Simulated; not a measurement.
# HgRu3: one candidate structure, part 3 of 3

Aim: relax HgRu3 from this start, Ni3Sn (D0_19) type (P6_3/mmc, No. 194), and see where it ends.

DFT PBE, scalar-relativistic, plane waves, PAW. The steps go on from the part before.

### Step 4. Relaxing cell and atoms

input.yaml

```yaml
crystal:
  lattice:
    - [5.6596099483, 0.0, 0.0]
    - [-2.8298049741, 4.9013659907, 0.0]
    - [0.0, 0.0, 4.4314847813]
  atoms:
    - { symbol: Hg, position: [0.3333333333, 0.6666666667, 0.25] }
    - { symbol: Hg, position: [0.6666666667, 0.3333333333, 0.75] }
    - { symbol: Ru, position: [0.8359001975, 0.671800395, 0.25] }
    - { symbol: Ru, position: [0.1640998025, 0.8359001975, 0.75] }
    - { symbol: Ru, position: [0.328199605, 0.1640998025, 0.25] }
    - { symbol: Ru, position: [0.1640998025, 0.328199605, 0.75] }
    - { symbol: Ru, position: [0.8359001975, 0.1640998025, 0.25] }
    - { symbol: Ru, position: [0.671800395, 0.8359001975, 0.75] }
basis:
  ecutwfc: 420
kpoints:
  mp_grid: { grid: [12, 12, 8] }
hamiltonian:
  xc: pbe
scf:
  occupations: { method: gaussian, width: 0.1 }
output:
  forces: true
  stress: true
  eigenvalues: true
  write_density: true
  write_potential: true
  elf: true
  volumetric_format: npy
relax:
  adjacent_minimum: "off"
  f_tol: 0.01
  max_steps: 80
  cell: { stress_tol: 0.05 }
```

Launch:

```bash
> dft run input.yaml --threads 1 --pin off --max-ram 2560MiB --backend cpu --events-out ev --progress --plain --runs-dir out
```

The log of the run:

```text
Warning: RAYON_NUM_THREADS=1 ignored (pool sized by the plan → 1); use --threads N
Engine: dft, x86_64-unknown-linux-gnu
Pseudopotentials: kind: paw
Pseudopotential: Hg, paw, valence charge 20, recommended cutoff 420 eV (normal), Hg.paw
Pseudopotential: Ru, paw, valence charge 16, recommended cutoff 420 eV (normal), Ru.paw
Functional definition: PBE
  parameter kappa = 0.804
  parameter beta = 0.06672455060314922
  exchange = pbe_x(kappa = kappa, mu = beta*pi^2/3)
  correlation = pbe_c(beta = beta)
Crystal: 8 atoms, lattice volume = 122.929 Å³
Basis set: ecut = 420 eV, 2391 PW (Γ), exchange–correlation on 80×80×60 points (8 copies of the dense FFT grid, shifted against one another)
Bands: 82, of which v1, the nominal top of the filled ones, is band 68 counted from 1 (67 counted from 0)
Symmetry: 24 space group operations
Space group: P63/mmc (ITA 194), of the structure as read, at distance tolerance 5.0e-5 Å
k-points: 95 of 1152
Non-local potential: Hg, projectors of the file, l = 0: 3, l = 1: 2, l = 2: 2, l = 3: 1
Non-local potential: Ru, projectors of the file, l = 0: 3, l = 1: 2, l = 2: 2, l = 3: 1
PAW form: soft (Blöchl's): semilocal exchange-correlation on the pseudo side does not see the compensation charge
PAW one-centre angular grid: Hg, 590 points (default); XC on 64 Gauss nodes
PAW one-centre angular grid: Ru, 590 points (default); XC on 64 Gauss nodes
Initial density: superposition of atomic densities (neutral atoms: chi_scale 0, normalization atom), corrected by the library's trained network
Initial wavefunctions: pseudopotential atomic-orbital guess
Functional: x = pbe(κ = 0.804, μ = 0.2195149727645171), c = pbe(β = 0.06672455060314922)
SCF iter   1: F=—  HF=-62894.101719 eV  |F-HF|=—  |Δ(HF+E_count)|=         —  Δρ=1.53e-2  dr2=1.01e-1  ethr=1.77e-3  ⟨swp⟩=5.0  Hψ=23045  notcnv=0  defer=67
preconditioner: auto → Kerker (q_TF=auto, 2.775 Å⁻¹)  [metal: Δε(μ)=0.003 eV  Ē_g=6.783 eV  σ=0.100 eV  W_gap=0.02  n_scr=44 (ndim 8)  ℏωp=28.4 eV  f_vac=0.000  D(μ)=12.79/eV (n_scr^D=150)]
SCF iter   2: F=—  HF=-62894.093822 eV  |F-HF|=—  |Δ(HF+E_count)|=   7.90e-3  Δρ=6.06e-3  dr2=1.93e-2  ethr=7.44e-5  ⟨swp⟩=1.6  Hψ=12623  notcnv=0  defer=76
SCF iter   3: F=—  HF=-62894.092783 eV  |F-HF|=—  |Δ(HF+E_count)|=   1.04e-3  Δρ=1.32e-3  dr2=1.12e-3  ethr=1.42e-5  ⟨swp⟩=2.4  Hψ=11305  notcnv=0  defer=76
SCF iter   4: F=—  HF=-62894.092894 eV  |F-HF|=—  |Δ(HF+E_count)|=   1.12e-4  Δρ=2.06e-4  dr2=4.82e-5  ethr=8.23e-7  ⟨swp⟩=2.0  Hψ=10945  notcnv=0  defer=76
SCF iter   5: F=—  HF=-62894.092868 eV  |F-HF|=—  |Δ(HF+E_count)|=   2.61e-5  Δρ=5.96e-5  dr2=3.27e-6  ethr=3.54e-8  ⟨swp⟩=2.0  Hψ=12003  notcnv=0  defer=76
SCF iter   6: F=—  HF=-62894.092868 eV  |F-HF|=—  |Δ(HF+E_count)|=   2.24e-7  Δρ=1.14e-5  dr2=1.87e-7  ethr=2.41e-9  ⟨swp⟩=2.0  Hψ=10264  notcnv=0  defer=76
SCF iter   7: F=-62894.092868 eV  HF=-62894.092868 eV  |F-HF|=4.73e-9  |Δ(HF+E_count)|=   8.34e-9  Δρ=3.52e-6  dr2=1.34e-8  ethr=7.35e-11  ⟨swp⟩=11.6  Hψ=47201  notcnv=0
SCF 1 converged in 7 iterations: F = -62894.092868 eV  dr2 = 1.34e-8
relax step   1: F+E_penalty+E_count = -62894.09286797 eV  Δ(F+E_penalty+E_count) = +0.000e0 eV  max|allowed force component| = 6.870e-2 eV/Å  Δτ_max = 0.0000 Å  P = +0.265 GPa  Ω = 122.929 Å³  (7 SCF iters, dr2 threshold 1.00e-7 eV, accepted)
Crystal: 8 atoms, lattice volume = 123.213 Å³
Initial density: handed on by an earlier stage of this run
Initial wavefunctions: those handed on with the density
iter 1 solved again at ethr=4.89e-7 eV; its pass at ethr=3.10e-3 eV (dr2=6.65e-4 eV) is discarded
SCF iter   1: F=—  HF=-62894.094187 eV  |F-HF|=—  |Δ(HF+E_count)|=         —  Δρ=7.78e-4  dr2=6.06e-4  ethr=4.89e-7  ⟨swp⟩=2.0  Hψ=30096  notcnv=0
preconditioner: auto → Kerker (q_TF=auto, 2.774 Å⁻¹)  [metal: Δε(μ)=0.002 eV  Ē_g=6.759 eV  σ=0.100 eV  W_gap=0.01  n_scr=44 (ndim 8)  ℏωp=28.4 eV  f_vac=0.000  D(μ)=13.81/eV (n_scr^D=192)]
SCF iter   2: F=—  HF=-62894.094156 eV  |F-HF|=—  |Δ(HF+E_count)|=   3.17e-5  Δρ=4.58e-4  dr2=2.91e-4  ethr=4.46e-7  ⟨swp⟩=1.0  Hψ=7790  notcnv=0
SCF iter   3: F=—  HF=-62894.094088 eV  |F-HF|=—  |Δ(HF+E_count)|=   6.75e-5  Δρ=6.68e-5  dr2=1.51e-5  ethr=2.14e-7  ⟨swp⟩=2.0  Hψ=9777  notcnv=0
SCF iter   4: F=—  HF=-62894.094084 eV  |F-HF|=—  |Δ(HF+E_count)|=   3.74e-6  Δρ=3.09e-5  dr2=7.92e-7  ethr=1.11e-8  ⟨swp⟩=2.0  Hψ=10031  notcnv=0
iter 5 did not close the SCF: its close was put off for the readings that it lacked (scf_convergence_deferred on its scf_iter line)
SCF iter   5: F=-62894.094084 eV  HF=-62894.094084 eV  |F-HF|=1.19e-8  |Δ(HF+E_count)|=   3.36e-8  Δρ=5.17e-6  dr2=3.42e-8  ethr=5.82e-10  ⟨swp⟩=2.0  Hψ=11184  notcnv=0
SCF iter   6: F=-62894.094084 eV  HF=-62894.094084 eV  |F-HF|=1.83e-9  |Δ(HF+E_count)|=   1.73e-9  Δρ=1.96e-6  dr2=4.75e-9  ethr=2.52e-11  ⟨swp⟩=5.6  Hψ=45159  notcnv=0
SCF 2 converged in 6 iterations: F = -62894.094084 eV  dr2 = 4.75e-9
relax step   2: F+E_penalty+E_count = -62894.09408420 eV  Δ(F+E_penalty+E_count) = -1.216e-3 eV  max|allowed force component| = 6.695e-3 eV/Å  Δτ_max = 0.0069 Å  P = -0.350 GPa  Ω = 123.213 Å³  energy of the carried Pulay correction = -1.128e-4 eV  (6 SCF iters, dr2 threshold 3.59e-7 eV, accepted)
Crystal: 8 atoms, lattice volume = 122.954 Å³
Basis set: ecut = 420 eV, 2379 PW (Γ), exchange–correlation on 80×80×60 points (8 copies of the dense FFT grid, shifted against one another)
iter 1 solved again at ethr=5.41e-8 eV; its pass at ethr=3.10e-3 eV (dr2=7.36e-5 eV) is discarded
SCF iter   1: F=—  HF=-62894.094511 eV  |F-HF|=—  |Δ(HF+E_count)|=         —  Δρ=2.54e-4  dr2=5.51e-5  ethr=5.41e-8  ⟨swp⟩=3.0  Hψ=31203  notcnv=0
preconditioner: auto → Kerker (q_TF=auto, 2.775 Å⁻¹)  [metal: Δε(μ)=0.002 eV  Ē_g=6.772 eV  σ=0.100 eV  W_gap=0.01  n_scr=44 (ndim 8)  ℏωp=28.4 eV  f_vac=0.000  D(μ)=13.95/eV (n_scr^D=192)]
SCF iter   2: F=—  HF=-62894.094487 eV  |F-HF|=—  |Δ(HF+E_count)|=   2.36e-5  Δρ=1.23e-4  dr2=1.50e-5  ethr=4.05e-8  ⟨swp⟩=1.7  Hψ=9683  notcnv=0
SCF iter   3: F=—  HF=-62894.094484 eV  |F-HF|=—  |Δ(HF+E_count)|=   3.20e-6  Δρ=2.68e-5  dr2=8.52e-7  ethr=1.10e-8  ⟨swp⟩=2.0  Hψ=10218  notcnv=0
iter 4 did not close the SCF: its close was put off for the readings that it lacked (scf_convergence_deferred on its scf_iter line)
SCF iter   4: F=-62894.094484 eV  HF=-62894.094484 eV  |F-HF|=9.69e-9  |Δ(HF+E_count)|=   1.24e-7  Δρ=4.85e-6  dr2=2.50e-8  ethr=6.27e-10  ⟨swp⟩=2.0  Hψ=11443  notcnv=0
iter 5 did not close the SCF: its close was put off for the readings that it lacked (scf_convergence_deferred on its scf_iter line)
SCF iter   5: F=-62894.094484 eV  HF=-62894.094484 eV  |F-HF|=1.24e-9  |Δ(HF+E_count)|=   5.18e-9  Δρ=1.33e-6  dr2=2.04e-9  ethr=1.84e-11  ⟨swp⟩=2.0  Hψ=14080  notcnv=0
SCF iter   6: F=-62894.094484 eV  HF=-62894.094484 eV  |F-HF|=7.28e-11  |Δ(HF+E_count)|=  3.57e-10  Δρ=3.41e-7  dr2=1.70e-10  ethr=1.50e-12  ⟨swp⟩=4.8  Hψ=38973  notcnv=0
SCF 3 converged in 6 iterations: F = -62894.094484 eV  dr2 = 1.70e-10
relax step   3: F+E_penalty+E_count = -62894.09448390 eV  Δ(F+E_penalty+E_count) = -3.997e-4 eV  max|allowed force component| = 6.606e-3 eV/Å  Δτ_max = 0.0006 Å  P = +0.103 GPa  Ω = 122.954 Å³  energy of the carried Pulay correction = -9.894e-6 eV  (6 SCF iters, dr2 threshold 4.62e-7 eV, accepted)
[... 12 lines left out ...]
relax step   4: F+E_penalty+E_count = -62894.09450631 eV  Δ(F+E_penalty+E_count) = -2.241e-5 eV  max|allowed force component| = 1.464e-3 eV/Å  Δτ_max = 0.0004 Å  P = +0.027 GPa  Ω = 122.997 Å³  energy of the carried Pulay correction = -2.713e-5 eV  (6 SCF iters, accepted)
[... 12 lines left out ...]
relax step   5: F+E_penalty+E_count = -62894.09451370 eV  Δ(F+E_penalty+E_count) = -7.381e-6 eV  max|allowed force component| = 1.608e-5 eV/Å  Δτ_max = 0.0000 Å  P = +0.000 GPa  Ω = 123.009 Å³  energy of the carried Pulay correction = -3.186e-5 eV  (6 SCF iters, accepted)
Initial wavefunctions: pseudopotential atomic-orbital guess (no wavefunctions were taken with the density)
iter 1 solved again at ethr=3.76e-8 eV; its pass at ethr=3.10e-3 eV (dr2=5.11e-5 eV) is discarded
SCF iter   1: F=—  HF=-62894.094562 eV  |F-HF|=—  |Δ(HF+E_count)|=         —  Δρ=8.46e-6  dr2=1.51e-8  ethr=3.76e-8  ⟨swp⟩=3.0  Hψ=45997  notcnv=0
preconditioner: auto → Kerker (q_TF=auto, 2.774 Å⁻¹)  [metal: Δε(μ)=0.002 eV  Ē_g=6.769 eV  σ=0.100 eV  W_gap=0.01  n_scr=44 (ndim 8)  ℏωp=28.4 eV  f_vac=0.000  D(μ)=14.12/eV (n_scr^D=192)]
SCF iter   2: F=—  HF=-62894.094558 eV  |F-HF|=—  |Δ(HF+E_count)|=   4.19e-6  Δρ=3.56e-6  dr2=2.13e-9  ethr=1.11e-11  ⟨swp⟩=3.0  Hψ=15167  notcnv=0
SCF iter   3: F=—  HF=-62894.094558 eV  |F-HF|=—  |Δ(HF+E_count)|=   2.50e-9  Δρ=1.18e-6  dr2=2.79e-10  ethr=1.56e-12  ⟨swp⟩=2.9  Hψ=14225  notcnv=0
iter 4 did not close the SCF: its close was put off for the readings that it lacked (scf_convergence_deferred on its scf_iter line)
SCF iter   4: F=-62894.094558 eV  HF=-62894.094558 eV  |F-HF|=1.46e-11  |Δ(HF+E_count)|=  3.78e-10  Δρ=1.26e-7  dr2=6.43e-12  ethr=1.00e-12  ⟨swp⟩=1.0  Hψ=7790  notcnv=0
iter 5 did not close the SCF: its close was put off for the readings that it lacked (scf_convergence_deferred on its scf_iter line)
SCF iter   5: F=-62894.094558 eV  HF=-62894.094558 eV  |F-HF|=2.91e-11  |Δ(HF+E_count)|=  1.46e-11  Δρ=3.36e-8  dr2=4.85e-13  ethr=1.00e-12  ⟨swp⟩=1.0  Hψ=7790  notcnv=0
iter 6 did not close the SCF: its close was put off for the readings that it lacked (scf_convergence_deferred on its scf_iter line)
SCF iter   6: F=-62894.094558 eV  HF=-62894.094558 eV  |F-HF|=1.46e-11  |Δ(HF+E_count)|=    0.00e0  Δρ=4.79e-9  dr2=1.59e-14  ethr=1.00e-12  ⟨swp⟩=1.0  Hψ=7790  notcnv=0
iter 7 did not close the SCF: its close was put off for the readings that it lacked (scf_convergence_deferred on its scf_iter line)
SCF iter   7: F=-62894.094558 eV  HF=-62894.094558 eV  |F-HF|=7.28e-12  |Δ(HF+E_count)|=    0.00e0  Δρ=1.44e-9  dr2=1.48e-15  ethr=1.00e-12  ⟨swp⟩=1.0  Hψ=7790  notcnv=0
SCF iter   8: F=-62894.094558 eV  HF=-62894.094558 eV  |F-HF|=1.46e-11  |Δ(HF+E_count)|=    0.00e0  Δρ=3.42e-10  dr2=1.52e-16  ethr=1.00e-12  ⟨swp⟩=2.0  Hψ=22173  notcnv=0
SCF 6 converged in 8 iterations: F = -62894.094558 eV  dr2 = 1.52e-16
relax step   6: F+E_penalty+E_count = -62894.09455794 eV  Δ(F+E_penalty+E_count) = -4.424e-5 eV  max|allowed force component| = 1.849e-5 eV/Å  Δτ_max = 0.0000 Å  P = -0.000 GPa  Ω = 123.009 Å³  stress off target by 5.43e-3 GPa  SCF on the basis re-selected at this cell (its energy is not comparable with the rows above)  (8 SCF iters)
basis re-selected at this cell: Δ(F+E_penalty+E_count) = -4.424e-5 eV, ΔP = -0.001 GPa vs the last step (what re-selecting the basis moved, of the pressure what is left beyond the Pulay correction that the steps carried, after the strain that the cell walked since its last selection, with what the two solves' SCF thresholds leave and, on support functions, any second-order correction that the steps lacked; it is no measure of the basis error at this ecutwfc). This SCF's stress stands 5.43e-3 GPa from its target on what of the cell is left free (relax.cell.stress_tol is 5.00e-2 GPa) and its largest allowed force component is 1.85e-5 eV/Å (relax.f_tol is 1.00e-2 eV/Å): within both
SCF converged after 8 iterations
Free energy (F): -62894.094558 eV
Harris-Foulkes:  -62894.094558 eV  (|F-HF|=1.46e-11)
Internal energy: -62894.023959 eV  (E = F + TS)
E sigma→0 (E₀):  -62894.059259 eV
Entropy (-TS):   -0.070598 eV (-8.825 meV/atom)
Fermi energy:    21.425569 eV
--- Per-component energies (eV) ---
  E_band       = -1017.629048
  E_kinetic    = 4291.936055
  E_local      = -12103.193776  (includes V_loc(G=0)·N_el)
  E_nonlocal   = 2207.973355
  E_hartree    = 4376.638514
  E_xc         = -1582.464235
  E_vxc        = -1957.905047  (∫ρ·V_xc dr)
  E_paw        = -40652.405978  (= ΣΔE_a)
  E_vpaw       = -2209.717544  (= ΣTr[D̂ρ^β])
  E_aug_tail   = 0.000884  (compensation charges beyond the density's cutoff)
  E_ewald      = -19432.508778
  E_smearing   = -0.070598  (= −TS)
  E_closure    = -0.000000  (closes the sum)
  Σ components = -62894.094558   (vs F -62894.094558, Δ=0.00e0)
--- Forces (eV/Å), atoms counted from 1 ---
  atom   1  Hg    -0.00000000     0.00000000     0.00000000
  atom   2  Hg     0.00000000    -0.00000000     0.00000000
  atom   3  Ru    -0.00000000    -0.00001849     0.00000000
  atom   4  Ru     0.00001602    -0.00000925     0.00000000
  atom   5  Ru     0.00001602     0.00000925     0.00000000
  atom   6  Ru     0.00000000     0.00001849     0.00000000
  atom   7  Ru    -0.00001602     0.00000925     0.00000000
  atom   8  Ru    -0.00001602    -0.00000925     0.00000000
  max |Σ_I F_I| component: 1.62e-17 eV/Å
--- Stress (GPa, compression-positive) ---
       -0.002927      -0.000000      -0.000000
       -0.000000      -0.002927       0.000000
       -0.000000       0.000000       0.005430
  P = ⅓ Tr σ = -0.0001 GPa (-0.001 kbar)
--- Band table (eV; the first three rows and the last of 95) ---
  k-point 0: bands = ["-93.9717", "-93.9717", "-51.2823", "-51.2137", "-51.2137", "-51.1934", "-51.1699", "-51.1699", "-42.4278", "-42.4269", "-42.3981", "-42.3981", "-42.3971", "-42.3971", "-21.5922", "-21.5423", "-21.4091", "-21.4049", "-21.4049", "-21.2742", "-21.2742", "-21.2667", "-21.2667", "-21.1382", "-21.1382", "-21.1238", "-21.0444", "-21.0270", "-21.0270", "-20.9834", "-20.9834", "-20.9204", "12.3216", "13.2581", "13.2932", "13.2932", "13.3613", "13.3613", "13.4517", "13.5562", "13.5562", "14.0068", "14.0068", "14.6556", "16.4805", "17.2521", "17.8087", "17.8087", "17.8752", "18.1396", "18.1396", "18.7817", "18.7817", "18.8000", "18.9742", "18.9742", "19.1924", "19.2805", "19.2805", "19.3399", "19.7989", "19.7989", "21.3570", "21.3570", "21.5545", "21.5671", "21.5671", "21.6802", "21.6802", "21.7653", "21.7653", "22.6038", "22.9606", "23.0644", "23.1638", "24.1835", "24.2200", "24.2200", "25.6926", "25.6926", "27.7366", "29.9802"]
  k-point 1: bands = ["-93.9717", "-93.9717", "-51.2790", "-51.2120", "-51.2120", "-51.1968", "-51.1716", "-51.1716", "-42.4277", "-42.4269", "-42.3981", "-42.3981", "-42.3972", "-42.3972", "-21.5838", "-21.5409", "-21.4258", "-21.4258", "-21.4022", "-21.2944", "-21.2944", "-21.2411", "-21.2411", "-21.1251", "-21.1251", "-21.1162", "-21.0622", "-21.0268", "-21.0268", "-20.9807", "-20.9807", "-20.9283", "12.4624", "13.2519", "13.2519", "13.2796", "13.3096", "13.3096", "13.4898", "13.6676", "13.6676", "13.9790", "13.9790", "14.5495", "16.7952", "16.9960", "17.7710", "17.9386", "17.9386", "18.1379", "18.1379", "18.4705", "18.4705", "18.6475", "18.7444", "18.7444", "18.9150", "19.8382", "19.8382", "20.0082", "20.0082", "20.1956", "20.9853", "21.3615", "21.3615", "21.3717", "21.3717", "21.6169", "21.6169", "21.8416", "21.8416", "22.5698", "22.8612", "22.9494", "23.0000", "23.9965", "23.9965", "24.1643", "25.5597", "25.5597", "28.1371", "28.7139"]
  k-point 2: bands = ["-93.9717", "-93.9717", "-51.2695", "-51.2072", "-51.2072", "-51.2066", "-51.1763", "-51.1763", "-42.4275", "-42.4269", "-42.3980", "-42.3980", "-42.3973", "-42.3973", "-21.5639", "-21.5374", "-21.4533", "-21.4533", "-21.3784", "-21.3498", "-21.3498", "-21.1800", "-21.1800", "-21.1119", "-21.1066", "-21.1066", "-21.0944", "-21.0251", "-21.0251", "-20.9773", "-20.9773", "-20.9506", "12.8452", "13.1449", "13.1449", "13.3355", "13.3355", "13.3402", "13.5959", "13.7877", "13.7877", "13.9071", "13.9071", "14.3806", "16.4636", "17.2991", "17.6781", "18.0812", "18.0812", "18.2087", "18.2087", "18.2411", "18.2411", "18.3546", "18.6267", "18.6267", "19.2536", "19.9247", "19.9842", "19.9842", "20.9579", "20.9579", "21.1534", "21.1534", "21.1563", "21.2801", "21.2801", "21.4262", "21.4262", "21.9631", "21.9631", "22.1046", "22.5295", "22.7243", "22.9173", "23.3926", "23.3926", "24.0332", "25.1309", "25.1309", "27.6253", "28.2527"]
  k-point 94: bands = ["-93.9717", "-93.9717", "-51.2181", "-51.2181", "-51.2120", "-51.2120", "-51.1918", "-51.1918", "-42.4270", "-42.4270", "-42.3975", "-42.3975", "-42.3975", "-42.3975", "-21.4352", "-21.4352", "-21.4226", "-21.4226", "-21.4225", "-21.4225", "-21.2252", "-21.2252", "-21.1965", "-21.1965", "-21.0965", "-21.0965", "-21.0802", "-21.0802", "-21.0421", "-21.0421", "-21.0006", "-21.0006", "13.5364", "13.5364", "13.5387", "13.5387", "13.7480", "13.7480", "13.8136", "13.8136", "13.9115", "13.9115", "15.1092", "15.1092", "16.7524", "16.7524", "17.3907", "17.3907", "17.9129", "17.9129", "18.1814", "18.1814", "18.2494", "18.2494", "18.5229", "18.5229", "18.7510", "18.7510", "19.2315", "19.2315", "19.7447", "19.7447", "20.1741", "20.1741", "21.0004", "21.0004", "21.2310", "21.2310", "21.7061", "21.7061", "21.7123", "21.7123", "22.3155", "22.3155", "22.3911", "22.3911", "22.8447", "22.8447", "27.5463", "27.5463", "29.0185", "29.0185"]
--- Relaxed structure (5 steps of the walk, 5 accepted, 1 SCFs on fresh bases) ---
  F+E_penalty+E_count = -62894.09455794 eV   max|allowed force component| = 1.849e-5 eV/Å   (the final SCF, on the basis selected at the relaxed cell)
  cell:  # Å, volume = 123.0089 Å³
    - [5.654634568254107, -2.8842162258017235e-11, 1.6080414872641877e-19]
    - [-2.827317284102075, 4.897057185240129, -8.040207436250073e-20]
    - [1.2590993802813239e-19, -1.4890688693876807e-33, 4.442185088217802]
  atoms:
    - { symbol: Hg, position: [0.3333333333333332, 0.6666666666666666, 0.25] }
    - { symbol: Hg, position: [0.6666666666666667, 0.33333333333333326, 0.75] }
    - { symbol: Ru, position: [0.8351724688787263, 0.6703449377574527, 0.25] }
    - { symbol: Ru, position: [0.16482753112127346, 0.8351724688787263, 0.75] }
    - { symbol: Ru, position: [0.32965506224254704, 0.16482753112127355, 0.25] }
    - { symbol: Ru, position: [0.1648275311212735, 0.32965506224254704, 0.75] }
    - { symbol: Ru, position: [0.8351724688787263, 0.16482753112127352, 0.25] }
    - { symbol: Ru, position: [0.6703449377574529, 0.8351724688787265, 0.75] }
```

It took 3.9 min on 1 thread of Intel Xeon at 2.60GHz (Ice Lake), shared host; peak memory 0.96 GiB.

Step by step:

| step | energy from step 1 (eV/cell) | largest force component (eV/Å) | pressure (GPa) | volume (Å³) |
| --- | --- | --- | --- | --- |
| 1 | 0.0000 | 0.0687 | 0.26 | 122.93 |
| 2 | -0.0012 | 0.0067 | -0.35 | 123.21 |
| 3 | -0.0016 | 0.0066 | 0.10 | 122.95 |
| 4 | -0.0016 | 0.0015 | 0.03 | 123.00 |
| 5 | -0.0016 | 0.0000 | 0.00 | 123.01 |
| 6 | -0.0017 | 0.0000 | 0.00 | 123.01 |

Step 1 is the start. Step 6 repeats the geometry before it on a plane-wave basis chosen anew for that cell, so its energy need not be comparable with the rows above.

|  | before | after | change |
| --- | --- | --- | --- |
| a (Å) | 5.660 | 5.655 | -0.1 % |
| b (Å) | 5.660 | 5.655 | -0.1 % |
| c (Å) | 4.431 | 4.442 | +0.2 % |
| volume (Å³/atom) | 15.37 | 15.38 | +0.1 % |
| shortest distance (Å) | 2.738 | 2.746 | +0.3 % |
| space group (0.01 Å) | P6_3/mmc | P6_3/mmc | same |

Forces and stress were held to the start's 24 operations: a distortion of lower symmetry was not tested.

Density in a lattice plane of the grid's cell (edges 5.65 and 5.65 Å, at 0.250 of the third edge), which holds Hg and Ru.

Ten even steps from '0' (0.23 e/Å³) to '9' (15.87 e/Å³):
```
000000000000000000000000
000000000000000000000000
000000000000000000000000
000000001221000000001221
000000135653100000124442
000001369863100001356542
000002599841000002466531
000013576420000002454310
000012332100000001222000
000001110000000000000000
000000000000000000000000
000000000000000000000000
000000000000000000000000
000000001221000000001121
000000124432000000023442
000001356542000000245542
000002456531000002456531
000012455310000002455310
000002232100000001232100
000000000000000000000000
```
Columns run along the first of these edges and rows up along the second, over one cell in 24 and 20 even steps from the bottom left corner. Atoms in the plane (fractional): Hg at (0.33, 0.67), Ru at (0.84, 0.67), Ru at (0.33, 0.16), Ru at (0.84, 0.16).

ELF in the same plane.

Ten even steps from '0' (0.21) to '9' (0.72):
```
111000000000000000000111
001000000011100000011000
100000011233210000001233
300000134554310000036887
500001356765310001488888
400013579865310015872488
100135699864200037831586
000145677642100048877862
001235555421000147887510
100123332100111123442111
000011110000122100001211
000000000000112110111100
100000001232111111101232
400000036776310110135777
500000488888410101488888
300015873487311114873478
101038831685212137841586
010159867862121148867872
110157887510110147887520
110024542000100024542001
```
Columns run along the first of these edges and rows up along the second, over one cell in 24 and 20 even steps from the bottom left corner. Atoms in the plane (fractional): Hg at (0.33, 0.67), Ru at (0.84, 0.67), Ru at (0.33, 0.16), Ru at (0.84, 0.16).

Both are smooth fields of the valence electrons: close to the nuclei they are not physical.

### Step 5. Results

The summary covers parts 1 to 3. Changes of volume or cell count from the first structure of part 1.

Formation energies count from the elements, computed with the same settings in runs not shown here.

| quantity | value |
| --- | --- |
| cell | a = 5.655 Å, b = 5.655 Å, c = 4.442 Å, α = 90.00°, β = 90.00°, γ = 120.00° |
| space group | P6_3/mmc (No. 194) |
| volume | 15.38 Å³/atom |
| gap on the mesh | none (metal) |
| formation energy from the elements | +0.621 eV/atom |

The space group stayed P6_3/mmc, and from the first guess the volume went from 16.22 to 15.38 Å³/atom. The formation energy of +0.62 eV/atom is positive, so the elements lie lower than this structure; another structure of the compound can lie lower. Spin-orbit coupling is left out for Hg.
